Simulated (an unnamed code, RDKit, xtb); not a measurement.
# Isomers of CH10ClNSi3, a sample narrowed down, part 2 of 2

Which of a sample of isomers of CH10ClNSi3 is the most stable in the gas at 298.15 K, and what are its properties? The sample is small against all isomers, and the most stable one of this formula need not be in it.

xtb, the unnamed code and PySCF; isolated molecules. The steps go on from the part before.

### Step 9. The final energy

Single points at CCSD(T)/def2-SVP + MP2/def2-TZVPP - MP2/def2-SVP on the refined geometries decide the order.

c364a, CCSD(T)/def2-SVP:

File input.yaml:

```yaml
crystal:
  periodic: [false, false, false]
  atoms:
    - {symbol: C, position_ang: [-2.211155, -1.548936, -0.848042]}
    - {symbol: Cl, position_ang: [-1.377743, -0.047887, -4.355264]}
    - {symbol: "N", position_ang: [-0.678188, 0.958343, -1.452609]}
    - {symbol: Si, position_ang: [-1.570067, 0.082835, -0.199212]}
    - {symbol: Si, position_ang: [1.068862, 1.097983, -1.307313]}
    - {symbol: Si, position_ang: [-1.497068, 1.432975, -2.900163]}
    - {symbol: H, position_ang: [-1.378708, -2.171452, -1.209497]}
    - {symbol: H, position_ang: [-2.748919, -2.102473, -0.062583]}
    - {symbol: H, position_ang: [-2.901949, -1.390964, -1.690812]}
    - {symbol: H, position_ang: [-0.601705, -0.125724, 0.921718]}
    - {symbol: H, position_ang: [-2.702884, 0.927824, 0.288056]}
    - {symbol: H, position_ang: [1.575956, 1.777929, -2.535816]}
    - {symbol: H, position_ang: [1.711419, -0.245949, -1.187551]}
    - {symbol: H, position_ang: [1.437370, 1.899069, -0.101910]}
    - {symbol: H, position_ang: [-0.890034, 2.657834, -3.481748]}
    - {symbol: H, position_ang: [-2.942334, 1.613677, -2.593348]}
basis:
  gaussian: {orbitals: def2-SVP}
correlation: {method: ccsd_t, frozen_orbitals: {Cl: 5, H: 0, Si: 5, "N": 1, C: 1}}
```

Run with:

```bash
$ dft run input.yaml --threads 4 --pin off --max-ram 7830MiB --events-out events.jsonl --progress --plain --runs-dir runs
```

The log of the run, cut to the lines that bear on the results:

```text
Warning: RAYON_NUM_THREADS=4 ignored (pool sized by the plan → 4); use --threads N
Functional definition: HF
  name "HF"
[...]
1458 factors; integrals over basis functions are off by at most 1.2e-3 eV
[...]
mean field -38751.36622996 eV, -1424.0864423315 hartree, gradient 1.1e-6 eV, S^2 0.000000; 0 other end points of the search recorded, 0 dependent functions left out
22 core orbitals not correlated: weight in the atoms' cores, before any rotation towards them, 1.000 or more for the frozen orbitals, at most 0.000 for the correlated occupied ones
reference -38751.36622996 eV, -1424.0864423315 hartree; 19, 19 occupied and 109, 109 virtual orbitals, 1458 factors
second order -20.24363285 eV of doubles, -0.00000000 eV of singles
cycle   1  -21.81272340 eV  change    -1.6e0 eV  update   1.1e-1
[...]
cycle   8  -22.57847145 eV  change   -2.4e-5 eV  update   3.4e-5
perturbative correction -0.60196737 eV, -0.0221218928 hartree
Total energy: -38774.54666877 eV, -1424.9383077457 hartree
```

It took 24 s on 4 threads of Arm Neoverse V1, shared host; peak memory 1.1 GiB.

### Step 10. c364a at MP2/def2-TZVPP

Changes to input.yaml since step 9:

```diff
@@ -20,3 +20,3 @@
 basis:
-  gaussian: {orbitals: def2-SVP}
-correlation: {method: ccsd_t, frozen_orbitals: {Cl: 5, H: 0, Si: 5, "N": 1, C: 1}}
+  gaussian: {orbitals: def2-TZVPP}
+correlation: {method: mp2, frozen_orbitals: {Cl: 5, H: 0, Si: 5, "N": 1, C: 1}}
```

Run with:

```bash
$ dft run input.yaml --threads 4 --pin off --max-ram 7830MiB --events-out events.jsonl --progress --plain --runs-dir runs
```

The log of the run:

```text
Warning: RAYON_NUM_THREADS=4 ignored (pool sized by the plan → 4); use --threads N
[... 2 set-up lines as earlier in the session ...]
  exchange = exact_x
  correlation = 0
2108 factors; integrals over basis functions are off by at most 1.3e-3 eV
mean field evaluation 1: about -38761.8105 eV, gradient 4.4e1 eV
mean field evaluation 2: about -38762.1824 eV, gradient 4.4e1 eV
mean field evaluation 4: about -38767.1597 eV, gradient 5.5e0 eV
mean field evaluation 8: about -38767.2647 eV, gradient 2.5e-1 eV
mean field evaluation 16: about -38767.2649 eV, gradient 1.1e-6 eV
mean field -38767.26492008 eV, -1424.6707084171 hartree, gradient 1.1e-6 eV, S^2 0.000000; 0 other end points of the search recorded, 0 dependent functions left out
22 core orbitals not correlated: weight in the atoms' cores, before any rotation towards them, 1.000 or more for the frozen orbitals, at most 0.000 for the correlated occupied ones
reference -38767.26492008 eV, -1424.6707084171 hartree; 19, 19 occupied and 329, 329 virtual orbitals, 2108 factors
second order -25.94140680 eV of doubles, -0.00000000 eV of singles
Total energy: -38793.20632689 eV, -1425.6240375334 hartree
```

Run time: 12 s. Hardware: 4 threads of Arm Neoverse V1, shared host; peak memory 1.4 GiB.

### Step 11. c870c at CCSD(T)/def2-SVP

File input.yaml:

```yaml
crystal:
  periodic: [false, false, false]
  atoms:
    - {symbol: C, position_ang: [-0.259018, 0.935247, -1.635158]}
    - {symbol: Cl, position_ang: [-0.448094, 2.794565, -4.255372]}
    - {symbol: N, position_ang: [-2.167764, -1.232529, -1.159885]}
    - {symbol: Si, position_ang: [-1.196149, -1.854864, 0.142913]}
    - {symbol: Si, position_ang: [-1.909419, 0.184825, -2.141883]}
    - {symbol: Si, position_ang: [0.024549, 2.679040, -2.235137]}
    - {symbol: H, position_ang: [-1.872609, -3.083064, 0.656191]}
    - {symbol: H, position_ang: [0.190633, -2.210809, -0.294067]}
    - {symbol: H, position_ang: [-1.054486, -0.875792, 1.267636]}
    - {symbol: H, position_ang: [-2.998684, -1.779000, -1.368716]}
    - {symbol: H, position_ang: [-2.991896, 1.200715, -1.938202]}
    - {symbol: H, position_ang: [-1.892916, -0.170610, -3.592293]}
    - {symbol: H, position_ang: [-0.198306, 0.970791, -0.531518]}
    - {symbol: H, position_ang: [0.560242, 0.287109, -1.989263]}
    - {symbol: H, position_ang: [1.447035, 3.095710, -2.081610]}
    - {symbol: H, position_ang: [-0.860352, 3.634198, -1.511051]}
basis:
  gaussian: {orbitals: def2-SVP}
correlation: {method: ccsd_t, frozen_orbitals: {Cl: 5, H: 0, Si: 5, "N": 1, C: 1}}
```

Run with:

```bash
$ dft run input.yaml --threads 4 --pin off --max-ram 7830MiB --events-out events.jsonl --progress --plain --runs-dir runs
```

The log of the run, cut to the lines that bear on the results:

```text
Warning: RAYON_NUM_THREADS=4 ignored (pool sized by the plan → 4); use --threads N
[... 2 set-up lines as earlier in the session ...]
[...]
1460 factors; integrals over basis functions are off by at most 1.2e-3 eV
[...]
mean field -38750.68238808 eV, -1424.0613116060 hartree, gradient 1.4e-6 eV, S^2 0.000000; 0 other end points of the search recorded, 0 dependent functions left out
22 core orbitals not correlated: weight in the atoms' cores, before any rotation towards them, 1.000 or more for the frozen orbitals, at most 0.000 for the correlated occupied ones
reference -38750.68238808 eV, -1424.0613116060 hartree; 19, 19 occupied and 109, 109 virtual orbitals, 1460 factors
second order -20.19875956 eV of doubles, -0.00000000 eV of singles
cycle   1  -21.81184241 eV  change    -1.6e0 eV  update   1.0e-1
[...]
cycle   8  -22.55369086 eV  change   -1.2e-5 eV  update   2.3e-5
perturbative correction -0.59151234 eV, -0.0217376775 hartree
Total energy: -38773.82759127 eV, -1424.9118821350 hartree
```

Wall time 24 s (4 threads of Arm Neoverse V1, shared host); peak memory 1.1 GiB.

### Step 12. Putting it together

Energies in kcal/mol from c364a; G adds the thermal terms to the CCSD(T)/def2-SVP + MP2/def2-TZVPP - MP2/def2-SVP energy. The columns left of the relaxed level are at the tight-binding geometries.

```csv
label,SMILES,spin,GFN2-xTB,HF/STO-3G,r2SCAN-D4/def2-SVP,PBE0-D3(BJ)/def2-SVP,HF/def2-SVP,MP2/def2-SVP,CCSD(T)/def2-SVP + MP2/def2-TZVPP - MP2/def2-SVP,G,share at equilibrium,T1
c364a,C[SiH2]N([SiH3])[SiH2]Cl,singlet,0.0,0.0,0.0,0.0,0.0,0.0,0.0,0.0,100.0 %,0.010
c870c,[SiH3]N[SiH2]C[SiH2]Cl,singlet,19.0,14.6,14.5,14.6,15.8,16.8,16.4,15.6,< 0.1 %,0.010
c629c,CN([SiH3])[SiH2][SiH2]Cl,singlet,22.4,27.8,36.8,33.6,38.9,39.2,40.4,40.5,< 0.1 %,0.011
```

Lowest found: c364a, `C[SiH2]N([SiH3])[SiH2]Cl`, a singlet. Bond lengths: C1–Si4 1.869 Å, N3–Si4 1.770 Å, N3–Si5 1.759 Å, Cl2–Si6 2.080 Å, N3–Si6 1.730 Å, C1–H7 1.101 Å, C1–H8 1.101 Å, C1–H9 1.101 Å, Si4–H10 1.496 Å, Si4–H11 1.495 Å, Si5–H12 1.493 Å, Si5–H13 1.494 Å, Si5–H14 1.493 Å, Si6–H15 1.486 Å, Si6–H16 1.488 Å. Some angles: C1–Si4–N3 111.0°, Si4–N3–Si5 118.8°, Si4–N3–Si6 119.3°, Si5–N3–Si6 121.2°, Cl2–Si6–N3 111.3°, C1–Si4–H10 111.1°, C1–Si4–H11 110.3°, N3–Si4–H10 105.9°, N3–Si4–H11 109.5°, Si4–C1–H7 110.4°.

```xyz
16

C    -2.2112   -1.5489   -0.8480
Cl   -1.3777   -0.0479   -4.3553
N    -0.6782    0.9583   -1.4526
Si   -1.5701    0.0828   -0.1992
Si    1.0689    1.0980   -1.3073
Si   -1.4971    1.4330   -2.9002
H    -1.3787   -2.1715   -1.2095
H    -2.7489   -2.1025   -0.0626
H    -2.9019   -1.3910   -1.6908
H    -0.6017   -0.1257    0.9217
H    -2.7029    0.9278    0.2881
H     1.5760    1.7779   -2.5358
H     1.7114   -0.2459   -1.1876
H     1.4374    1.8991   -0.1019
H    -0.8900    2.6578   -3.4817
H    -2.9423    1.6137   -2.5933
```

### Step 13. What came out

This closing draws on all 2 parts.

| quantity | value |
| --- | --- |
| lowest structure found | C[SiH2]N([SiH3])[SiH2]Cl, singlet |
| next finalist | [SiH3]N[SiH2]C[SiH2]Cl, singlet, 15.6 kcal/mol higher in G |
| share at equilibrium, among the finalists | 100.0 % |
| funnel | 16 starts, 16 minima at GFN2-xTB, 8 screening runs, 3 relaxed, 3 ranked |

In words: The search ends on `C[SiH2]N([SiH3])[SiH2]Cl`. Among the finalists first place is clear (15.6 kcal/mol); structures outside the list aren't covered. GFN2-xTB, HF/STO-3G, r2SCAN-D4/def2-SVP, PBE0-D3(BJ)/def2-SVP, HF/def2-SVP and MP2/def2-SVP already put its bonding pattern lowest among the structures in one piece. 6 minima inside the window were never screened. Lowest found is not proven lowest: the search is finite, and each finalist counts with one conformer. Only 4 drawn patterns were tried, so whole families of isomers are missing, and the result ranks this sample alone. The lowest isomer need not be the one that is made and kept in a bottle, which depends on barriers.
